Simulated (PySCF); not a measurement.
**CH₅NSSi: core binding energies at several levels of theory**

How much do the core binding energies of CH₅NSSi (`[H]/N=C\[SiH2]S`) depend on the level of theory, and what does each level cost?

The runs use PySCF 2.14.0, with density-fitted response routines of our own; the level of theory stands in each step. All values are computed, except where a source is named. Atoms count from 0, in the outputs and in this text.

### Step 1. The starting structure

9 atoms, charge 0, multiplicity 1; geometry from: GFN2-xTB. The atoms were then displaced at random by about 0.01 Å, so the start is not that level's minimum.

Bonds of the start (Å): N0–C1 1.27, C1–Si2 1.92, Si2–S3 2.11, N0–H4 1.03, C1–H5 1.10, Si2–H6 1.45, Si2–H7 1.44, S3–H8 1.30.

### Step 2. Relaxing the molecule at PBE0-D3(BJ)/def2-SVP

Job settings and geometry (Å):

```
{"job": {"xc": "PBE0", "basis": "def2-SVP", "d3": "d3bj", "grid": 1, "shake": 0.01, "kind": "geom"}, "charge": 0, "multiplicity": 1}
N      2.053580     0.305820    -0.211300
C      0.977830     0.219100     0.464960
Si    -0.652780    -0.692390     0.019150
S     -2.213410     0.725700     0.176460
H      2.014370    -0.143300    -1.132570
H      1.016960     0.737370     1.428800
H     -0.553140    -1.192910    -1.342050
H     -0.925100    -1.698810     1.015250
H     -1.660490     1.722270    -0.452430
```

Run with:

```bash
OMP_NUM_THREADS=1 python probes_run.py task.json out
```

This one command runs all jobs of the session in turn.

The log of the run:

```text
step   0  E = -782.88261720  max force = 0.027639
step   1  E = -782.88784623  max force = 0.007361
step   2  E = -782.88821234  max force = 0.003225
step   3  E = -782.88841901  max force = 0.002628
step   4  E = -782.88848812  max force = 0.000929
step   5  E = -782.88853658  max force = 0.001137
step   6  E = -782.88856579  max force = 0.000669
step   7  E = -782.88858008  max force = 0.000437
optimisation converged
```

It took 16 s on 1 thread of Arm Neoverse V2, shared host; peak memory 0.37 GiB.

Relaxation path:

```
step  energy from step 0 (eV)  largest force component (eV/Å)
   0                   0.0000                          1.4213
   1                  -0.1423                          0.3785
   2                  -0.1523                          0.1658
   3                  -0.1579                          0.1351
   4                  -0.1598                          0.0478
   5                  -0.1611                          0.0585
   6                  -0.1619                          0.0344
   7                  -0.1623                          0.0225
```

Distances of close pairs at the start and the end, largest changes first:

```
  bond  before (Å)  after (Å)  change (Å)
 S3–H8       1.302      1.352      +0.050
Si2–H7       1.442      1.491      +0.049
Si2–H6       1.454      1.497      +0.043
Si2–S3       2.115      2.147      +0.032
C1–Si2       1.921      1.898      -0.022
 C1–H5       1.095      1.107      +0.012
 N0–H4       1.026      1.029      +0.004
 N0–C1       1.274      1.273      -0.001
```

The next job starts from the end point, and lists it.

```
                         at the end point                 value
  point group (found at 0.08 Å tolerance)                    C1
rotational constants (GHz, main isotopes)  11.734, 2.075, 1.898
                        dipole moment (D)                  1.11
```

### Step 3. Core holes by ΔSCF: SCAN, X2C

Job settings and geometry (Å):

```
{"job": {"kind": "xps"}, "charge": 0, "multiplicity": 1}
N      2.068488     0.170683    -0.273788
C      1.049741     0.161271     0.489238
Si    -0.648707    -0.571884     0.063888
S     -2.204123     0.889939     0.293238
H      1.857560    -0.292071    -1.168738
H      1.167290     0.643228     1.479288
H     -0.542869    -1.090351    -1.336304
H     -1.026460    -1.666791     1.002961
H     -1.668985     1.755820    -0.596242
```

Method: delta-SCF UKS SCAN, pcX-2 on the ionised atom, pcseg-1 elsewhere, spin-free X2C.

The log of the run:

```text
ground state, core basis on atom 0 (N), 120 functions
  cycle   1  E = -785.02423306  |g| = 3.86e-01
  cycle   2  E = -784.94728261  |g| = 6.80e-01
  cycle   3  E = -785.05776788  |g| = 1.71e-01
  cycle   4  E = -785.06470683  |g| = 3.51e-02
  cycle   5  E = -785.06505207  |g| = 7.21e-03
  cycle   6  E = -785.06506627  |g| = 3.47e-03
  cycle   7  E = -785.06507123  |g| = 9.58e-04
  cycle   8  E = -785.06506990  |g| = 3.58e-04
  E(ground) = -785.11361499 Eh
hole in N 1s of atom 0
  cycle   1  E = -769.46336593  |g| = 1.85e+00
  cycle   2  E = -767.41310673  |g| = 2.40e+00
  cycle   3  E = -769.71083617  |g| = 8.12e-01
  cycle   4  E = -769.76198070  |g| = 7.44e-01
  cycle   5  E = -770.14469709  |g| = 1.98e-01
  cycle   6  E = -770.17658162  |g| = 6.67e-02
  cycle   7  E = -770.18005427  |g| = 2.15e-02
  cycle   8  E = -770.18035329  |g| = 6.52e-03
  cycle   9  E = -770.18038719  |g| = 2.80e-03
  cycle  10  E = -770.18039344  |g| = 1.50e-03
  cycle  11  E = -770.18039514  |g| = 5.54e-04
  cycle  12  E = -770.18039665  |g| = 1.89e-04
  E(ion) = -770.22841827 Eh   <S^2> = 0.7819   hole on atom = 1.000   binding energy = 405.047 eV
ground state, core basis on atom 1 (C), 120 functions
  cycle   1  E = -785.05554043  |g| = 5.77e-02
  cycle   2  E = -785.05533731  |g| = 3.47e-02
  cycle   3  E = -785.05501195  |g| = 5.00e-02
  cycle   4  E = -785.05561232  |g| = 3.72e-03
  cycle   5  E = -785.05561492  |g| = 6.16e-04
  cycle   6  E = -785.05561565  |g| = 1.45e-04
  E(ground) = -785.10533447 Eh
hole in C 1s of atom 1
  cycle   1  E = -773.75756022  |g| = 1.50e+00
  cycle   2  E = -771.34068311  |g| = 2.27e+00
  cycle   3  E = -773.25135047  |g| = 1.27e+00
  cycle   4  E = -774.21452722  |g| = 5.04e-01
  cycle   5  E = -774.26343418  |g| = 3.78e-01
  cycle   6  E = -774.33002512  |g| = 5.65e-02
  cycle   7  E = -774.33155058  |g| = 2.70e-02
  cycle   8  E = -774.33226677  |g| = 1.28e-02
  cycle   9  E = -774.33258799  |g| = 7.81e-03
  cycle  10  E = -774.33284381  |g| = 5.79e-03
  cycle  11  E = -774.33298264  |g| = 3.82e-03
  cycle  12  E = -774.33299909  |g| = 2.00e-03
  cycle  13  E = -774.33300891  |g| = 1.13e-03
  cycle  14  E = -774.33301188  |g| = 5.79e-04
  cycle  15  E = -774.33301353  |g| = 3.39e-04
  E(ion) = -774.38176291 Eh   <S^2> = 0.8674   hole on atom = 1.000   binding energy = 291.803 eV
ground state, core basis on atom 2 (Si), 131 functions
  cycle   1  E = -785.14697680  |g| = 2.87e-01
  cycle   2  E = -785.14681763  |g| = 4.73e-02
  cycle   3  E = -785.14564859  |g| = 7.91e-02
  cycle   4  E = -785.14708996  |g| = 2.12e-02
  cycle   5  E = -785.14718768  |g| = 3.37e-03
  cycle   6  E = -785.14719277  |g| = 4.18e-04
  E(ground) = -785.15579904 Eh
hole in Si 1s of atom 2
  cycle   1  E = -716.18784134  |g| = 4.35e+00
  cycle   2  E = -715.68631369  |g| = 2.41e+00
  cycle   3  E = -716.04203014  |g| = 1.40e+00
  cycle   4  E = -717.04264978  |g| = 6.48e-01
  cycle   5  E = -717.17960572  |g| = 3.58e-01
  cycle   6  E = -717.24710183  |g| = 8.47e-02
  cycle   7  E = -717.25146270  |g| = 3.42e-02
  cycle   8  E = -717.25224961  |g| = 9.62e-03
  cycle   9  E = -717.25230380  |g| = 2.01e-03
  cycle  10  E = -717.25230591  |g| = 6.23e-04
  cycle  11  E = -717.25230541  |g| = 2.30e-04
  E(ion) = -717.26955922 Eh   <S^2> = 0.7526   hole on atom = 1.000   binding energy = 1847.279 eV
hole in Si 2p of atom 2
  cycle   1  E = -780.84624882  |g| = 1.24e+00
  cycle   2  E = -780.27954946  |g| = 1.43e+00
  cycle   3  E = -780.92646029  |g| = 6.73e-01
  cycle   4  E = -781.14374019  |g| = 2.60e-01
  cycle   5  E = -781.16662228  |g| = 1.25e-01
  cycle   6  E = -781.17612841  |g| = 2.61e-02
  cycle   7  E = -781.17657095  |g| = 9.53e-03
  cycle   8  E = -781.17662499  |g| = 2.70e-03
  cycle   9  E = -781.17662918  |g| = 5.76e-04
  cycle  10  E = -781.17662966  |g| = 2.75e-04
  E(ion) = -781.19775201 Eh   <S^2> = 0.7523   hole on atom = 1.003   binding energy = 107.704 eV
  2p3/2 = 107.466 eV   2p1/2 = 108.090 eV
ground state, core basis on atom 3 (S), 131 functions
  cycle   1  E = -785.19822292  |g| = 4.05e-01
  cycle   2  E = -785.19814321  |g| = 4.16e-02
  cycle   3  E = -785.19772596  |g| = 5.45e-02
  cycle   4  E = -785.19866598  |g| = 6.95e-03
  cycle   5  E = -785.19866684  |g| = 4.93e-03
  cycle   6  E = -785.19867213  |g| = 9.99e-04
  cycle   7  E = -785.19867083  |g| = 1.31e-04
  E(ground) = -785.23426145 Eh
hole in S 1s of atom 3
  cycle   1  E = -692.94874935  |g| = 5.08e+00
  cycle   2  E = -691.24578839  |g| = 2.60e+00
  cycle   3  E = -682.36582042  |g| = 3.34e+00
  cycle   4  E = -693.95454472  |g| = 6.41e-01
  cycle   5  E = -693.91104521  |g| = 7.11e-01
  cycle   6  E = -694.14717295  |g| = 1.70e-01
  cycle   7  E = -694.16230486  |g| = 4.46e-02
  cycle   8  E = -694.16338760  |g| = 1.57e-02
  cycle   9  E = -694.16352857  |g| = 3.54e-03
  cycle  10  E = -694.16353581  |g| = 8.31e-04
  cycle  11  E = -694.16353595  |g| = 3.65e-04
  E(ion) = -694.19066184 Eh   <S^2> = 0.7514   hole on atom = 1.000   binding energy = 2477.423 eV
hole in S 2p of atom 3
  cycle   1  E = -778.50811764  |g| = 1.52e+00
  cycle   2  E = -776.55677902  |g| = 1.84e+00
  cycle   3  E = -776.54690783  |g| = 1.74e+00
  cycle   4  E = -778.80761975  |g| = 5.04e-01
  cycle   5  E = -778.85104208  |g| = 4.28e-01
  cycle   6  E = -778.94436207  |g| = 8.85e-02
  cycle   7  E = -778.94835255  |g| = 3.21e-02
  cycle   8  E = -778.94889703  |g| = 7.22e-03
  cycle   9  E = -778.94892137  |g| = 2.46e-03
  cycle  10  E = -778.94892531  |g| = 7.09e-04
  cycle  11  E = -778.94892610  |g| = 3.27e-04
  E(ion) = -778.99121796 Eh   <S^2> = 0.7530   hole on atom = 1.001   binding energy = 169.882 eV
  2p3/2 = 169.626 eV   2p1/2 = 170.871 eV
```

Run time: 17 s. Hardware: 1 thread of Arm Neoverse V2, shared host; peak memory 0.43 GiB.

Binding energies by hole, beside the orbital energy of the ground state; the difference holds orbital relaxation and, for a density functional, its self-interaction error:

```
       hole  stands for                  environment  ΔSCF (eV; 2p as the shell's mean)  −ε (eV)   ⟨S²⟩
  N1s on N0          N0               imine nitrogen                             405.05    386.4  0.782
  C1s on C1          C1                   C=N carbon                  291.80 (doubtful)    275.1  0.867
Si1s on Si2         Si2  silicon bonded to C, S, 2 H                            1847.28   1794.3  0.753
Si2p on Si2         Si2  silicon bonded to C, S, 2 H                             107.67     97.1  0.752
  S1s on S3          S3       sulfur bonded to Si, H                            2477.42   2415.3  0.751
  S2p on S3          S3       sulfur bonded to Si, H                             170.04    158.4  0.753
```

Doubtful: the ion did not converge, its hole moved, or its ⟨S²⟩ is well above 0.75.

With the spin-orbit splitting: Si2 2p3/2 107.47, 2p1/2 108.09 eV; S3 2p3/2 169.63, 2p1/2 170.87 eV. The table gives each 2p level as the mean over the whole 2p shell (two parts 2p3/2, one part 2p1/2), which differs a little from the single hole in the log.

### Step 4. X-ray photoelectron lines: B3LYP, X2C

The job, as its differences from that of step 3:

```diff
@@ -1,2 +1,2 @@
-{"job": {"kind": "xps"}, "charge": 0, "multiplicity": 1}
+{"job": {"kind": "xps", "xc": "B3LYP"}, "charge": 0, "multiplicity": 1}
 N      2.068488     0.170683    -0.273788
```

With the program's defaults for keys left out, this is: delta-SCF UKS B3LYP, pcX-2 on the ionised atom, pcseg-1 elsewhere, spin-free X2C.

The log of the run:

```text
ground state, core basis on atom 0 (N), 120 functions
  cycle   1  E = -785.10222562  |g| = 3.84e-01
  cycle   2  E = -785.03465589  |g| = 6.66e-01
  cycle   3  E = -785.13919199  |g| = 1.14e-01
  cycle   4  E = -785.14225538  |g| = 3.08e-02
  cycle   5  E = -785.14251065  |g| = 3.85e-03
  cycle   6  E = -785.14251537  |g| = 1.26e-03
  cycle   7  E = -785.14251598  |g| = 2.07e-04
  E(ground) = -785.14205570 Eh
hole in N 1s of atom 0
  cycle   1  E = -769.54905364  |g| = 1.86e+00
  cycle   2  E = -767.68031320  |g| = 2.36e+00
  cycle   3  E = -769.88698782  |g| = 7.26e-01
  cycle   4  E = -770.14424229  |g| = 4.24e-01
  cycle   5  E = -770.24365965  |g| = 1.42e-01
  cycle   6  E = -770.25661767  |g| = 2.65e-02
  cycle   7  E = -770.25707055  |g| = 6.56e-03
  cycle   8  E = -770.25711166  |g| = 2.15e-03
  cycle   9  E = -770.25711898  |g| = 8.40e-04
  cycle  10  E = -770.25712231  |g| = 3.43e-04
  E(ion) = -770.25663909 Eh   <S^2> = 0.7675   hole on atom = 1.000   binding energy = 405.053 eV
ground state, core basis on atom 1 (C), 120 functions
  cycle   1  E = -785.13345505  |g| = 4.69e-02
  cycle   2  E = -785.13303195  |g| = 4.97e-02
  cycle   3  E = -785.13344970  |g| = 2.62e-02
  cycle   4  E = -785.13359690  |g| = 4.83e-03
  cycle   5  E = -785.13360467  |g| = 2.16e-04
  E(ground) = -785.13308365 Eh
hole in C 1s of atom 1
  cycle   1  E = -773.84159612  |g| = 1.51e+00
  cycle   2  E = -771.60382035  |g| = 2.22e+00
  cycle   3  E = -773.91901651  |g| = 8.58e-01
  cycle   4  E = -774.30684283  |g| = 4.79e-01
  cycle   5  E = -774.38633512  |g| = 2.09e-01
  cycle   6  E = -774.40502312  |g| = 3.99e-02
  cycle   7  E = -774.40595478  |g| = 1.20e-02
  cycle   8  E = -774.40611197  |g| = 4.11e-03
  cycle   9  E = -774.40615048  |g| = 2.72e-03
  cycle  10  E = -774.40617838  |g| = 1.41e-03
  cycle  11  E = -774.40619099  |g| = 6.63e-04
  cycle  12  E = -774.40619247  |g| = 2.27e-04
  E(ion) = -774.40567943 Eh   <S^2> = 0.7827   hole on atom = 1.000   binding energy = 291.908 eV
ground state, core basis on atom 2 (Si), 131 functions
  cycle   1  E = -785.19747595  |g| = 1.64e-01
  cycle   2  E = -785.19749920  |g| = 4.15e-02
  cycle   3  E = -785.19746701  |g| = 3.55e-02
  cycle   4  E = -785.19768799  |g| = 1.49e-02
  cycle   5  E = -785.19773457  |g| = 2.16e-03
  cycle   6  E = -785.19773700  |g| = 1.45e-04
  E(ground) = -785.19766303 Eh
hole in Si 1s of atom 2
  cycle   1  E = -716.27586740  |g| = 4.39e+00
  cycle   2  E = -716.18942865  |g| = 2.23e+00
  cycle   3  E = -716.66034834  |g| = 1.10e+00
  cycle   4  E = -717.20810656  |g| = 5.63e-01
  cycle   5  E = -717.33133608  |g| = 2.36e-01
  cycle   6  E = -717.35989790  |g| = 4.01e-02
  cycle   7  E = -717.36090945  |g| = 1.27e-02
  cycle   8  E = -717.36101714  |g| = 3.42e-03
  cycle   9  E = -717.36102313  |g| = 6.58e-04
  cycle  10  E = -717.36102370  |g| = 2.32e-04
  E(ion) = -717.36094079 Eh   <S^2> = 0.7520   hole on atom = 1.000   binding energy = 1845.931 eV
hole in Si 2p of atom 2
  cycle   1  E = -780.90466267  |g| = 1.23e+00
  cycle   2  E = -780.63191435  |g| = 1.24e+00
  cycle   3  E = -781.11545387  |g| = 4.84e-01
  cycle   4  E = -781.22412271  |g| = 1.87e-01
  cycle   5  E = -781.23676345  |g| = 7.41e-02
  cycle   6  E = -781.23998131  |g| = 1.11e-02
  cycle   7  E = -781.24006570  |g| = 2.66e-03
  cycle   8  E = -781.24007035  |g| = 8.28e-04
  cycle   9  E = -781.24007059  |g| = 2.89e-04
  E(ion) = -781.24001930 Eh   <S^2> = 0.7529   hole on atom = 1.002   binding energy = 107.693 eV
  2p3/2 = 107.451 eV   2p1/2 = 108.070 eV
ground state, core basis on atom 3 (S), 131 functions
  cycle   1  E = -785.26451046  |g| = 2.23e-01
  cycle   2  E = -785.26465513  |g| = 3.67e-02
  cycle   3  E = -785.26470793  |g| = 2.12e-02
  cycle   4  E = -785.26478569  |g| = 7.50e-03
  cycle   5  E = -785.26479958  |g| = 2.58e-03
  cycle   6  E = -785.26479821  |g| = 3.07e-04
  E(ground) = -785.26447545 Eh
hole in S 1s of atom 3
  cycle   1  E = -693.09752873  |g| = 5.14e+00
  cycle   2  E = -691.65392904  |g| = 2.57e+00
  cycle   3  E = -684.13931572  |g| = 2.97e+00
  cycle   4  E = -694.22567371  |g| = 3.86e-01
  cycle   5  E = -694.18390602  |g| = 4.98e-01
  cycle   6  E = -694.29448137  |g| = 9.19e-02
  cycle   7  E = -694.29889842  |g| = 2.12e-02
  cycle   8  E = -694.29916848  |g| = 7.20e-03
  cycle   9  E = -694.29919263  |g| = 1.59e-03
  cycle  10  E = -694.29919483  |g| = 5.10e-04
  cycle  11  E = -694.29919397  |g| = 1.77e-04
  E(ion) = -694.29881768 Eh   <S^2> = 0.7515   hole on atom = 1.000   binding energy = 2475.302 eV
hole in S 2p of atom 3
  cycle   1  E = -778.60322123  |g| = 1.52e+00
  cycle   2  E = -776.97077453  |g| = 1.78e+00
  cycle   3  E = -778.41160978  |g| = 1.05e+00
  cycle   4  E = -778.99485198  |g| = 2.03e-01
  cycle   5  E = -779.01655593  |g| = 1.75e-01
  cycle   6  E = -779.03031632  |g| = 4.60e-02
  cycle   7  E = -779.03136874  |g| = 8.63e-03
  cycle   8  E = -779.03140799  |g| = 1.24e-03
  cycle   9  E = -779.03140831  |g| = 5.10e-04
  cycle  10  E = -779.03140840  |g| = 1.40e-04
  E(ion) = -779.03101380 Eh   <S^2> = 0.7518   hole on atom = 1.001   binding energy = 169.621 eV
  2p3/2 = 169.319 eV   2p1/2 = 170.548 eV
```

Run time: 20 s. Hardware: 1 thread of Arm Neoverse V2, shared host; peak memory 0.51 GiB.

Binding energies by hole, beside the orbital energy of the ground state; the difference holds orbital relaxation and, for a density functional, its self-interaction error:

```
       hole  stands for                  environment  ΔSCF (eV; 2p as the shell's mean)  −ε (eV)   ⟨S²⟩
  N1s on N0          N0               imine nitrogen                             405.05    390.2  0.767
  C1s on C1          C1                   C=N carbon                             291.91    278.4  0.783
Si1s on Si2         Si2  silicon bonded to C, S, 2 H                            1845.93   1803.8  0.752
Si2p on Si2         Si2  silicon bonded to C, S, 2 H                             107.66     99.7  0.753
  S1s on S3          S3       sulfur bonded to Si, H                            2475.30   2425.4  0.751
  S2p on S3          S3       sulfur bonded to Si, H                             169.73    160.6  0.752
```

With the spin-orbit splitting: Si2 2p3/2 107.45, 2p1/2 108.07 eV; S3 2p3/2 169.32, 2p1/2 170.55 eV. The table gives each 2p level as the mean over the whole 2p shell (two parts 2p3/2, one part 2p1/2), which differs a little from the single hole in the log.

[end of part 1 of 4]
